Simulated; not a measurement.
# CsLi3O2: from a guess to a relaxed structure, part 2 of 3

The task: take a trial cell of CsLi3O2 to zero force and stress.

DFT PBE, scalar-relativistic, plane waves, PAW.

### Step 3. A loose first relaxation

File input.yaml:

```yaml
crystal:
  lattice:
    - [5.66516898, 0.0, 0.0]
    - [-2.83258449, 4.90618025, 0.0]
    - [0.0, 0.0, 4.32710862]
  atoms:
    - { symbol: Cs, position: [0.0, 0.0, 0.5] }
    - { symbol: Li, position: [0.5026485, 0.4973515, 0.5] }
    - { symbol: Li, position: [0.5026485, 0.005297, 0.5] }
    - { symbol: Li, position: [0.994703, 0.4973515, 0.5] }
    - { symbol: O, position: [0.66666667, 0.33333333, 0.5] }
    - { symbol: O, position: [0.0, 0.0, 0.0] }
basis:
  ecutwfc: 420
kpoints:
  mp_grid: { grid: [6, 6, 4] }
hamiltonian:
  xc: pbe
scf:
  occupations: { method: gaussian, width: 0.1 }
  lower_state_search: "off"
output:
  forces: true
  stress: true
  eigenvalues: true
relax:
  adjacent_minimum: "off"
  f_tol: 0.04
  max_steps: 70
  cell: { stress_tol: 0.4 }
```

Run with:

```sh
> dft run input.yaml --threads 1 --pin off --max-ram 2560MiB --backend cpu --events-out ev --progress --plain --runs-dir out
```

Standard output:

```text
Warning: RAYON_NUM_THREADS=1 ignored (pool sized by the plan → 1); use --threads N
Engine: dft, aarch64-unknown-linux-gnu
Pseudopotentials: kind: paw
Pseudopotential: Cs, paw, valence charge 9, recommended cutoff 420 eV (normal), Cs.paw
Pseudopotential: Li, paw, valence charge 3, recommended cutoff 420 eV (normal), Li.paw
Pseudopotential: O, paw, valence charge 6, recommended cutoff 420 eV (normal), O.paw
Functional definition: PBE
  parameter kappa = 0.804
  parameter beta = 0.06672455060314922
  exchange = pbe_x(kappa = kappa, mu = beta*pi^2/3)
  correlation = pbe_c(beta = beta)
Crystal: 6 atoms, lattice volume = 120.269 Å³
Basis set: ecut = 420 eV, 2331 PW (Γ), exchange–correlation on 80×80×60 points (8 copies of the dense FFT grid, shifted against one another)
Bands: 21, of which v1, the nominal top of the filled ones, is band 15 counted from 1 (14 counted from 0)
Symmetry: 12 space group operations
Space group: P-6m2 (ITA 187), of the structure as read, at distance tolerance 4.9e-5 Å
k-points: 21 of 144 (time reversal used)
Non-local potential: Cs, projectors of the file, l = 0: 3, l = 1: 2, l = 2: 2, l = 3: 2
Non-local potential: Li, projectors of the file, l = 0: 3, l = 1: 2, l = 2: 1
Non-local potential: O, projectors of the file, l = 0: 2, l = 1: 2, l = 2: 1
PAW form: soft (Blöchl's): semilocal exchange-correlation on the pseudo side does not see the compensation charge
PAW one-centre angular grid: Cs, 194 points (default); XC on 64 Gauss nodes
PAW one-centre angular grid: Li, 110 points (default); XC on 64 Gauss nodes
PAW one-centre angular grid: O, 110 points (default); XC on 64 Gauss nodes
Initial density: superposition of atomic densities (neutral atoms: chi_scale 0, normalization atom), corrected by the library's trained network
Initial wavefunctions: pseudopotential atomic-orbital guess
Functional: x = pbe(κ = 0.804, μ = 0.2195149727645171), c = pbe(β = 0.06672455060314922)
SCF iter   1: F=—  HF=-7416.792518 eV  |F-HF|=—  |Δ(HF+E_count)|=         —  Δρ=2.50e-2  dr2=1.25e0  ethr=1.77e-3  ⟨swp⟩=6.2  Hψ=2469  notcnv=0  defer=2
preconditioner: auto → LDOS  [metal: Δε(μ)=0.112 eV  Ē_g=8.069 eV  σ=0.100 eV  W_gap=0.46  n_scr=20 (ndim 8)  ℏωp=14.4 eV  f_vac=0.097  D(μ)=2.31/eV (n_scr^D=8)  β→1.0]
SCF iter   2: F=—  HF=-7417.096999 eV  |F-HF|=—  |Δ(HF+E_count)|=   3.04e-1  Δρ=5.40e-2  dr2=4.77e0  ethr=1.77e-3  ⟨swp⟩=2.5  Hψ=942  notcnv=0  defer=29  recentre
preconditioner: auto → Kerker (q_TF=auto, 2.165 Å⁻¹)  [metal: Δε(μ)=0.095 eV  Ē_g=9.756 eV  σ=0.100 eV  W_gap=0.45  n_scr=20 (ndim 8)  ℏωp=15.7 eV  f_vac=0.118  D(μ)=0.70/eV (n_scr^D=0)  β→0.5]
SCF iter   3: F=—  HF=-7416.672283 eV  |F-HF|=—  |Δ(HF+E_count)|=   4.25e-1  Δρ=9.69e-3  dr2=2.29e-1  ethr=1.77e-3  ⟨swp⟩=2.3  Hψ=826  notcnv=0  defer=21
SCF iter   4: F=—  HF=-7416.668395 eV  |F-HF|=—  |Δ(HF+E_count)|=   3.89e-3  Δρ=9.64e-3  dr2=1.60e-1  ethr=7.63e-4  ⟨swp⟩=2.0  Hψ=675  notcnv=0  defer=27
SCF iter   5: F=—  HF=-7416.661933 eV  |F-HF|=—  |Δ(HF+E_count)|=   6.46e-3  Δρ=3.45e-3  dr2=2.10e-2  ethr=5.32e-4  ⟨swp⟩=1.0  Hψ=423  notcnv=0  defer=27
SCF iter   6: F=—  HF=-7416.661056 eV  |F-HF|=—  |Δ(HF+E_count)|=   8.77e-4  Δρ=5.50e-4  dr2=4.94e-4  ethr=7.02e-5  ⟨swp⟩=1.0  Hψ=414  notcnv=0  defer=27
SCF iter   7: F=—  HF=-7416.661117 eV  |F-HF|=—  |Δ(HF+E_count)|=   6.15e-5  Δρ=9.04e-4  dr2=1.49e-3  ethr=1.65e-6  ⟨swp⟩=2.0  Hψ=644  notcnv=0  defer=27
SCF iter   8: F=—  HF=-7416.661065 eV  |F-HF|=—  |Δ(HF+E_count)|=   5.18e-5  Δρ=5.53e-4  dr2=5.96e-4  ethr=1.65e-6  ⟨swp⟩=1.0  Hψ=414  notcnv=0  defer=27
SCF iter   9: F=—  HF=-7416.661039 eV  |F-HF|=—  |Δ(HF+E_count)|=   2.59e-5  Δρ=2.76e-4  dr2=1.51e-4  ethr=1.65e-6  ⟨swp⟩=1.0  Hψ=414  notcnv=0  defer=27
SCF iter  10: F=—  HF=-7416.661031 eV  |F-HF|=—  |Δ(HF+E_count)|=   7.91e-6  Δρ=5.13e-5  dr2=5.76e-6  ethr=5.04e-7  ⟨swp⟩=1.0  Hψ=414  notcnv=0  defer=27
SCF iter  11: F=—  HF=-7416.661123 eV  |F-HF|=—  |Δ(HF+E_count)|=   9.20e-5  Δρ=1.32e-5  dr2=3.09e-7  ethr=1.92e-8  ⟨swp⟩=1.4  Hψ=422  notcnv=0  defer=27
SCF iter  12: F=-7416.661123 eV  HF=-7416.661123 eV  |F-HF|=6.92e-8  |Δ(HF+E_count)|=   3.13e-8  Δρ=6.83e-6  dr2=8.24e-8  ethr=3.33e-10  ⟨swp⟩=9.2  Hψ=1896  notcnv=0
SCF 1 converged in 12 iterations: F = -7416.661123 eV  dr2 = 8.24e-8
relax step   1: F+E_penalty+E_count = -7416.66112340 eV  Δ(F+E_penalty+E_count) = +0.000e0 eV  max|allowed force component| = 6.101e-1 eV/Å  Δτ_max = 0.0000 Å  P = +9.136 GPa  Ω = 120.269 Å³  (12 SCF iters, dr2 threshold 1.00e-7 eV, accepted)
Crystal: 6 atoms, lattice volume = 137.349 Å³
Basis set: ecut = 420 eV, 2679 PW (Γ), exchange–correlation on 80×80×60 points (8 copies of the dense FFT grid, shifted against one another)
Initial density: handed on by an earlier stage of this run
Initial wavefunctions: those handed on with the density
SCF iter   1: F=—  HF=-7417.442690 eV  |F-HF|=—  |Δ(HF+E_count)|=         —  Δρ=1.86e-2  dr2=9.54e-1  ethr=3.10e-3  ⟨swp⟩=5.9  Hψ=2059  notcnv=0
preconditioner: auto → LDOS  [metal: Δε(μ)=0.030 eV  Ē_g=7.651 eV  σ=0.100 eV  W_gap=0.17  n_scr=26 (ndim 8)  ℏωp=13.4 eV  f_vac=0.187  D(μ)=2.26/eV (n_scr^D=8)  β→1.0]
SCF iter   2: F=—  HF=-7418.187947 eV  |F-HF|=—  |Δ(HF+E_count)|=   7.45e-1  Δρ=6.39e-2  dr2=7.67e0  ethr=3.10e-3  ⟨swp⟩=2.5  Hψ=933  notcnv=0  defer=28  recentre
SCF iter   3: F=—  HF=-7417.329824 eV  |F-HF|=—  |Δ(HF+E_count)|=   8.58e-1  Δρ=1.56e-2  dr2=6.13e-1  ethr=3.10e-3  ⟨swp⟩=2.3  Hψ=874  notcnv=0  defer=19
SCF iter   4: F=—  HF=-7417.282346 eV  |F-HF|=—  |Δ(HF+E_count)|=   4.75e-2  Δρ=1.30e-2  dr2=2.98e-1  ethr=2.04e-3  ⟨swp⟩=1.9  Hψ=641  notcnv=0  defer=28
SCF iter   5: F=—  HF=-7417.270336 eV  |F-HF|=—  |Δ(HF+E_count)|=   1.20e-2  Δρ=1.90e-3  dr2=6.88e-3  ethr=9.93e-4  ⟨swp⟩=1.0  Hψ=413  notcnv=0  defer=28
SCF iter   6: F=—  HF=-7417.272509 eV  |F-HF|=—  |Δ(HF+E_count)|=   2.17e-3  Δρ=3.68e-3  dr2=2.62e-2  ethr=2.29e-5  ⟨swp⟩=2.0  Hψ=554  notcnv=0  defer=28
SCF iter   7: F=—  HF=-7417.271654 eV  |F-HF|=—  |Δ(HF+E_count)|=   8.56e-4  Δρ=1.20e-3  dr2=2.83e-3  ethr=2.29e-5  ⟨swp⟩=1.0  Hψ=413  notcnv=0  defer=28
SCF iter   8: F=—  HF=-7417.271551 eV  |F-HF|=—  |Δ(HF+E_count)|=   1.03e-4  Δρ=1.98e-4  dr2=7.37e-5  ethr=9.44e-6  ⟨swp⟩=1.0  Hψ=422  notcnv=0  defer=28
SCF iter   9: F=—  HF=-7417.271582 eV  |F-HF|=—  |Δ(HF+E_count)|=   3.09e-5  Δρ=3.86e-5  dr2=2.47e-6  ethr=2.46e-7  ⟨swp⟩=2.0  Hψ=537  notcnv=0  defer=28
SCF iter  10: F=-7417.271583 eV  HF=-7417.271583 eV  |F-HF|=1.86e-7  |Δ(HF+E_count)|=   1.32e-6  Δρ=9.40e-6  dr2=3.16e-8  ethr=2.00e-9  ⟨swp⟩=9.4  Hψ=2023  notcnv=0
SCF 2 converged in 10 iterations: F = -7417.271583 eV  dr2 = 3.16e-8
relax step   2: F+E_penalty+E_count = -7417.27158347 eV  Δ(F+E_penalty+E_count) = -6.105e-1 eV  max|allowed force component| = 4.038e-1 eV/Å  Δτ_max = 0.0554 Å  P = +4.571 GPa  Ω = 137.349 Å³  energy of the carried Pulay correction = -1.881e-2 eV  (10 SCF iters, dr2 threshold 6.00e-7 eV, accepted)
Crystal: 6 atoms, lattice volume = 154.870 Å³
Basis set: ecut = 420 eV, 3039 PW (Γ), exchange–correlation on 80×80×60 points (8 copies of the dense FFT grid, shifted against one another)
iter 1 solved again at ethr=2.05e-3 eV; its pass at ethr=3.10e-3 eV (dr2=6.15e-1 eV) is discarded
SCF iter   1: F=—  HF=-7417.628360 eV  |F-HF|=—  |Δ(HF+E_count)|=         —  Δρ=1.46e-2  dr2=6.17e-1  ethr=2.05e-3  ⟨swp⟩=1.0  Hψ=2784  notcnv=0
preconditioner: auto → LDOS  [metal: Δε(μ)=0.045 eV  Ē_g=7.208 eV  σ=0.100 eV  W_gap=0.24  n_scr=26 (ndim 8)  ℏωp=12.7 eV  f_vac=0.211  D(μ)=2.32/eV (n_scr^D=8)  β→1.0]
SCF iter   2: F=—  HF=-7418.177139 eV  |F-HF|=—  |Δ(HF+E_count)|=   5.49e-1  Δρ=5.78e-2  dr2=7.20e0  ethr=2.05e-3  ⟨swp⟩=2.5  Hψ=836  notcnv=0  defer=1  recentre
SCF iter   3: F=—  HF=-7417.571411 eV  |F-HF|=—  |Δ(HF+E_count)|=   6.06e-1  Δρ=1.24e-2  dr2=4.14e-1  ethr=2.05e-3  ⟨swp⟩=2.3  Hψ=935  notcnv=0  defer=26
SCF iter   4: F=—  HF=-7417.534821 eV  |F-HF|=—  |Δ(HF+E_count)|=   3.66e-2  Δρ=4.48e-3  dr2=3.69e-2  ethr=1.38e-3  ⟨swp⟩=1.1  Hψ=611  notcnv=0  defer=26
SCF iter   5: F=—  HF=-7417.534375 eV  |F-HF|=—  |Δ(HF+E_count)|=   4.47e-4  Δρ=1.34e-3  dr2=4.40e-3  ethr=1.23e-4  ⟨swp⟩=1.0  Hψ=410  notcnv=0  defer=30
SCF iter   6: F=—  HF=-7417.536047 eV  |F-HF|=—  |Δ(HF+E_count)|=   1.67e-3  Δρ=2.59e-3  dr2=1.37e-2  ethr=1.47e-5  ⟨swp⟩=2.2  Hψ=549  notcnv=0  defer=30  recentre
SCF iter   7: F=—  HF=-7417.535464 eV  |F-HF|=—  |Δ(HF+E_count)|=   5.84e-4  Δρ=4.08e-4  dr2=2.82e-4  ethr=1.47e-5  ⟨swp⟩=1.0  Hψ=410  notcnv=0  defer=30
SCF iter   8: F=—  HF=-7417.535719 eV  |F-HF|=—  |Δ(HF+E_count)|=   2.56e-4  Δρ=2.58e-4  dr2=1.26e-4  ethr=9.41e-7  ⟨swp⟩=2.2  Hψ=626  notcnv=0  defer=30
SCF iter   9: F=—  HF=-7417.535726 eV  |F-HF|=—  |Δ(HF+E_count)|=   6.66e-6  Δρ=9.35e-5  dr2=1.49e-5  ethr=4.21e-7  ⟨swp⟩=1.5  Hψ=420  notcnv=0  defer=30
SCF iter  10: F=—  HF=-7417.535726 eV  |F-HF|=—  |Δ(HF+E_count)|=   2.37e-7  Δρ=2.54e-5  dr2=2.11e-6  ethr=4.97e-8  ⟨swp⟩=1.2  Hψ=416  notcnv=0  defer=30
SCF iter  11: F=-7417.535725 eV  HF=-7417.535726 eV  |F-HF|=3.95e-7  |Δ(HF+E_count)|=   5.17e-8  Δρ=1.17e-5  dr2=5.30e-7  ethr=2.00e-9  ⟨swp⟩=9.5  Hψ=1984  notcnv=0
SCF 3 converged in 11 iterations: F = -7417.535725 eV  dr2 = 5.30e-7
relax step   3: F+E_penalty+E_count = -7417.53572543 eV  Δ(F+E_penalty+E_count) = -2.641e-1 eV  max|allowed force component| = 6.065e-2 eV/Å  Δτ_max = 0.0415 Å  P = +1.172 GPa  Ω = 154.870 Å³  energy of the carried Pulay correction = -3.569e-2 eV  (11 SCF iters, dr2 threshold 6.00e-7 eV, accepted)
[... from here on, the SCF cycles and remarks between the steps are left out ...]
relax step   4: F+E_penalty+E_count = -7417.55852166 eV  Δ(F+E_penalty+E_count) = -2.280e-2 eV  max|allowed force component| = 2.621e-2 eV/Å  Δτ_max = 0.0291 Å  P = +0.056 GPa  Ω = 163.299 Å³  energy of the carried Pulay correction = -4.309e-2 eV  (9 SCF iters, dr2 threshold 6.00e-7 eV, accepted)
relax step   5: F+E_penalty+E_count = -7417.79511470 eV  Δ(F+E_penalty+E_count) = -2.366e-1 eV  max|allowed force component| = 4.141e-2 eV/Å  Δτ_max = 0.0000 Å  P = +1.776 GPa  Ω = 163.299 Å³  stress off target by 2.01e0 GPa  SCF on the basis re-selected at this cell (its energy is not comparable with the rows above)  (10 SCF iters)
relax step   6: F+E_penalty+E_count = -7417.90281720 eV  Δ(F+E_penalty+E_count) = -1.077e-1 eV  max|allowed force component| = 2.018e-2 eV/Å  Δτ_max = 0.0473 Å  P = +0.982 GPa  Ω = 177.797 Å³  energy of the carried Pulay correction = -1.897e-2 eV  (11 SCF iters, dr2 threshold 6.00e-7 eV, accepted)
relax step   7: F+E_penalty+E_count = -7417.93267751 eV  Δ(F+E_penalty+E_count) = -2.986e-2 eV  max|allowed force component| = 3.446e-2 eV/Å  Δτ_max = 0.0566 Å  P = +0.097 GPa  Ω = 195.898 Å³  energy of the carried Pulay correction = -5.413e-2 eV  (12 SCF iters, dr2 threshold 6.00e-7 eV, accepted)
relax step   8: F+E_penalty+E_count = -7418.01243000 eV  Δ(F+E_penalty+E_count) = -7.975e-2 eV  max|allowed force component| = 4.136e-2 eV/Å  Δτ_max = 0.0000 Å  P = +0.485 GPa  Ω = 195.898 Å³  stress off target by 6.81e-1 GPa  SCF on the basis re-selected at this cell (its energy is not comparable with the rows above)  (9 SCF iters)
relax step   9: F+E_penalty+E_count = -7418.03027463 eV  Δ(F+E_penalty+E_count) = -1.784e-2 eV  max|allowed force component| = 5.221e-2 eV/Å  Δτ_max = 0.0332 Å  P = +0.289 GPa  Ω = 206.667 Å³  energy of the carried Pulay correction = -1.039e-2 eV  (9 SCF iters, dr2 threshold 6.00e-7 eV, accepted)
relax step  10: F+E_penalty+E_count = -7418.02436837 eV  Δ(F+E_penalty+E_count) = +5.906e-3 eV  max|allowed force component| = 3.825e-2 eV/Å  Δτ_max = 0.0336 Å  P = +0.060 GPa  Ω = 218.983 Å³  energy of the carried Pulay correction = -2.850e-2 eV  (11 SCF iters, dr2 threshold 4.14e-7 eV, accepted)
relax step  11: F+E_penalty+E_count = -7418.05892132 eV  Δ(F+E_penalty+E_count) = -3.455e-2 eV  max|allowed force component| = 4.144e-2 eV/Å  Δτ_max = 0.0000 Å  P = +0.130 GPa  Ω = 218.983 Å³  stress off target by 2.15e-1 GPa  SCF on the basis re-selected at this cell (its energy is not comparable with the rows above)  (8 SCF iters)
relax step  12: F+E_penalty+E_count = -7418.05496825 eV  Δ(F+E_penalty+E_count) = +3.953e-3 eV  max|allowed force component| = 1.752e-1 eV/Å  Δτ_max = 0.0151 Å  P = -0.140 GPa  Ω = 218.983 Å³  (8 SCF iters, dr2 threshold 1.07e-7 eV, rejected (line search))
relax step  13: F+E_penalty+E_count = -7418.05906338 eV  Δ(F+E_penalty+E_count) = -1.421e-4 eV  max|allowed force component| = 2.443e-2 eV/Å  Δτ_max = 0.0044 Å  P = +0.049 GPa  Ω = 218.983 Å³  (9 SCF iters, accepted)
relax step  14: F+E_penalty+E_count = -7418.05786431 eV  Δ(F+E_penalty+E_count) = +1.199e-3 eV  max|allowed force component| = 1.805e-3 eV/Å  Δτ_max = 0.0180 Å  P = +0.028 GPa  Ω = 224.781 Å³  energy of the carried Pulay correction = -4.506e-3 eV  (10 SCF iters, accepted)
iter 1 solved again at ethr=1.07e-7 eV; its pass at ethr=3.10e-3 eV (dr2=3.20e-5 eV) is discarded
SCF iter   1: F=—  HF=-7418.060725 eV  |F-HF|=—  |Δ(HF+E_count)|=         —  Δρ=1.65e-4  dr2=2.56e-5  ethr=1.07e-7  ⟨swp⟩=3.0  Hψ=3603  notcnv=0
preconditioner: auto → LDOS  [metal: Δε(μ)=0.064 eV  Ē_g=6.282 eV  σ=0.100 eV  W_gap=0.33  n_scr=26 (ndim 8)  ℏωp=10.5 eV  f_vac=0.240  D(μ)=4.92/eV (n_scr^D=32)  β→1.0]
SCF iter   2: F=—  HF=-7418.062656 eV  |F-HF|=—  |Δ(HF+E_count)|=   1.93e-3  Δρ=1.27e-4  dr2=4.50e-5  ethr=8.52e-8  ⟨swp⟩=2.0  Hψ=678  notcnv=0
SCF iter   3: F=—  HF=-7418.062655 eV  |F-HF|=—  |Δ(HF+E_count)|=   1.22e-6  Δρ=5.26e-5  dr2=7.97e-6  ethr=8.52e-8  ⟨swp⟩=2.0  Hψ=609  notcnv=0
SCF iter   4: F=—  HF=-7418.062651 eV  |F-HF|=—  |Δ(HF+E_count)|=   4.45e-6  Δρ=2.80e-5  dr2=2.56e-6  ethr=2.66e-8  ⟨swp⟩=2.0  Hψ=609  notcnv=0
SCF iter   5: F=—  HF=-7418.062652 eV  |F-HF|=—  |Δ(HF+E_count)|=   1.41e-6  Δρ=4.38e-6  dr2=5.41e-8  ethr=8.55e-9  ⟨swp⟩=2.0  Hψ=488  notcnv=0
SCF iter   6: F=—  HF=-7418.062652 eV  |F-HF|=—  |Δ(HF+E_count)|=   9.60e-8  Δρ=1.37e-6  dr2=4.68e-9  ethr=1.80e-10  ⟨swp⟩=2.0  Hψ=512  notcnv=0
SCF iter   7: F=-7418.062652 eV  HF=-7418.062652 eV  |F-HF|=1.52e-9  |Δ(HF+E_count)|=   6.82e-9  Δρ=8.33e-7  dr2=2.02e-9  ethr=1.28e-11  ⟨swp⟩=4.4  Hψ=1326  notcnv=0
SCF 15 converged in 7 iterations: F = -7418.062652 eV  dr2 = 2.02e-9
relax step  15: F+E_penalty+E_count = -7418.06265222 eV  Δ(F+E_penalty+E_count) = -4.788e-3 eV  max|allowed force component| = 2.248e-3 eV/Å  Δτ_max = 0.0000 Å  P = +0.037 GPa  Ω = 224.781 Å³  stress off target by 6.26e-2 GPa  SCF on the basis re-selected at this cell (its energy is not comparable with the rows above)  (7 SCF iters)
basis re-selected at this cell: Δ(F+E_penalty+E_count) = -4.788e-3 eV, ΔP = +0.009 GPa vs the last step (what re-selecting the basis moved, of the pressure what is left beyond the Pulay correction that the steps carried, after the strain that the cell walked since its last selection, with what the two solves' SCF thresholds leave and, on support functions, any second-order correction that the steps lacked; it is no measure of the basis error at this ecutwfc). This SCF's stress stands 6.26e-2 GPa from its target on what of the cell is left free (relax.cell.stress_tol is 4.00e-1 GPa) and its largest allowed force component is 2.25e-3 eV/Å (relax.f_tol is 4.00e-2 eV/Å): within both
SCF converged after 7 iterations
Free energy (F): -7418.062652 eV
Harris-Foulkes:  -7418.062652 eV  (|F-HF|=1.52e-9)
Internal energy: -7418.037932 eV  (E = F + TS)
E sigma→0 (E₀):  -7418.050292 eV
Entropy (-TS):   -0.024720 eV (-4.120 meV/atom)
Fermi energy:    0.395861 eV
--- Per-component energies (eV) ---
  E_band       = -438.312584
  E_kinetic    = 556.942240
  E_local      = -2416.385604  (includes V_loc(G=0)·N_el)
  E_nonlocal   = 27.474502
  E_hartree    = 939.017214
  E_xc         = -353.586901
  E_vxc        = -355.461965  (∫ρ·V_xc dr)
  E_paw        = -5444.893723  (= ΣΔE_a)
  E_vpaw       = -128.922483  (= ΣTr[D̂ρ^β])
  E_aug_tail   = 0.004803  (compensation charges beyond the density's cutoff)
  E_ewald      = -726.610463
  E_smearing   = -0.024720  (= −TS)
  E_closure    = 0.000000  (closes the sum)
  Σ components = -7418.062652   (vs F -7418.062652, Δ=0.00e0)
--- Forces (eV/Å), atoms counted from 1 ---
  atom   1  Cs     0.00000000     0.00000000     0.00000000
  atom   2  Li    -0.00194655     0.00112384     0.00000000
  atom   3  Li     0.00000000    -0.00224769     0.00000000
  atom   4  Li     0.00194655     0.00112384    -0.00000000
  atom   5  O      0.00000000    -0.00000000    -0.00000000
  atom   6  O     -0.00000000     0.00000000     0.00000000
  max |Σ_I F_I| component: 9.11e-18 eV/Å
--- Stress (GPa, compression-positive) ---
        0.062636       0.000000      -0.000000
        0.000000       0.062636      -0.000000
       -0.000000      -0.000000      -0.014865
  P = ⅓ Tr σ = 0.0368 GPa (0.368 kbar)
--- Band table (eV; the first three rows and the last of 21) ---
  k-point 0: bands = ["-46.0890", "-46.0750", "-46.0750", "-20.8803", "-15.8821", "-14.6985", "-8.1524", "-7.9361", "-7.9361", "-1.9914", "-1.9914", "-1.2504", "-0.1913", "-0.1048", "-0.1048", "1.6622", "2.5458", "2.5458", "3.9868", "4.4763", "4.4763"]
  k-point 1: bands = ["-46.0890", "-46.0750", "-46.0750", "-20.8236", "-15.8802", "-15.0524", "-7.9024", "-7.9024", "-7.2131", "-1.9762", "-1.9762", "-1.4023", "-0.3575", "-0.3575", "0.1813", "0.3066", "2.8169", "2.8169", "3.5894", "4.5141", "4.6849"]
  k-point 2: bands = ["-46.0890", "-46.0750", "-46.0750", "-20.7639", "-15.8782", "-15.3674", "-7.8679", "-7.8679", "-6.0330", "-1.9607", "-1.9607", "-1.5249", "-1.1939", "-0.5897", "-0.5897", "0.7568", "2.4033", "3.3041", "3.3041", "4.4586", "4.4586"]
  k-point 20: bands = ["-46.0890", "-46.0750", "-46.0750", "-20.7640", "-15.8785", "-15.3673", "-7.8698", "-7.8626", "-6.0314", "-1.9949", "-1.9593", "-1.5408", "-1.1927", "-0.6357", "-0.5692", "1.2443", "2.5863", "2.6628", "3.4382", "3.9487", "4.0087"]
--- Relaxed structure (11 steps of the walk, 10 accepted, 4 SCFs on fresh bases) ---
  F+E_penalty+E_count = -7418.06265222 eV   max|allowed force component| = 2.248e-3 eV/Å   (the final SCF, on the basis selected at the relaxed cell)
  cell:  # Å, volume = 224.7815 Å³
    - [7.327409207834187, 3.560341564562217e-34, 0.0]
    - [-3.6637046039170933, 6.345722517908416, 0.0]
    - [0.0, 0.0, 4.834248383166992]
  atoms:
    - { symbol: Cs, position: [-2.7452088658402027e-17, 3.898277700733853e-17, 0.5] }
    - { symbol: Li, position: [0.5342687776317094, 0.46573122236829045, 0.5] }
    - { symbol: Li, position: [0.5342687776317094, 0.06853755526341901, 0.5] }
    - { symbol: Li, position: [0.9314624447365809, 0.46573122236829045, 0.5] }
    - { symbol: O, position: [0.6666666666666666, 0.33333333333333337, 0.5] }
    - { symbol: O, position: [-2.7452088658402027e-17, 3.898277700733853e-17, 0.0] }
```

Run time: 4 min. Hardware: 1 thread of Arm Neoverse N1, shared host; peak memory 0.48 GiB.

The steps of the relaxation:

| step | E - E(step 1) (eV/cell) | largest force component (eV/Å) | pressure (GPa) | volume (Å³) |
| --- | --- | --- | --- | --- |
| 1 | 0.0000 | 0.6101 | 9.14 | 120.27 |
| 2 | -0.6105 | 0.4038 | 4.57 | 137.35 |
| 3 | -0.8746 | 0.0606 | 1.17 | 154.87 |
| 4 | -0.8974 | 0.0262 | 0.06 | 163.30 |
| 5 | -1.1340 | 0.0414 | 1.78 | 163.30 |
| 6 | -1.2417 | 0.0202 | 0.98 | 177.80 |
| 7 | -1.2716 | 0.0345 | 0.10 | 195.90 |
| 8 | -1.3513 | 0.0414 | 0.49 | 195.90 |
| 9 | -1.3692 | 0.0522 | 0.29 | 206.67 |
| 10 | -1.3632 | 0.0382 | 0.06 | 218.98 |
| 11 | -1.3978 | 0.0414 | 0.13 | 218.98 |
| 12 | -1.3938 | 0.1752 | -0.14 | 218.98 |
| 13 | -1.3979 | 0.0244 | 0.05 | 218.98 |
| 14 | -1.3967 | 0.0018 | 0.03 | 224.78 |
| 15 | -1.4015 | 0.0022 | 0.04 | 224.78 |

Step 1 is the start. Steps 5, 8, 11, 15 each repeat the geometry before them on a plane-wave basis chosen anew, so the energy can jump there without any move. Step 12 was tried and not accepted. The walk judges its steps with a correction for the finite basis (Pulay term) that this column leaves out, so accepted steps can climb here and lower ones be refused.

|  | before | after | change |
| --- | --- | --- | --- |
| a (Å) | 5.665 | 7.327 | +29.3 % |
| b (Å) | 5.665 | 7.327 | +29.3 % |
| c (Å) | 4.327 | 4.834 | +11.7 % |
| volume (Å³/atom) | 20.04 | 37.46 | +86.9 % |
| shortest distance (Å) | 1.609 | 1.680 | +4.4 % |
| space group (0.01 Å) | P-6m2 | P-6m2 | same |

The run keeps the 12 symmetry operations of the start, so it could not have lowered the symmetry.

(Continued in part 3 of 3.)
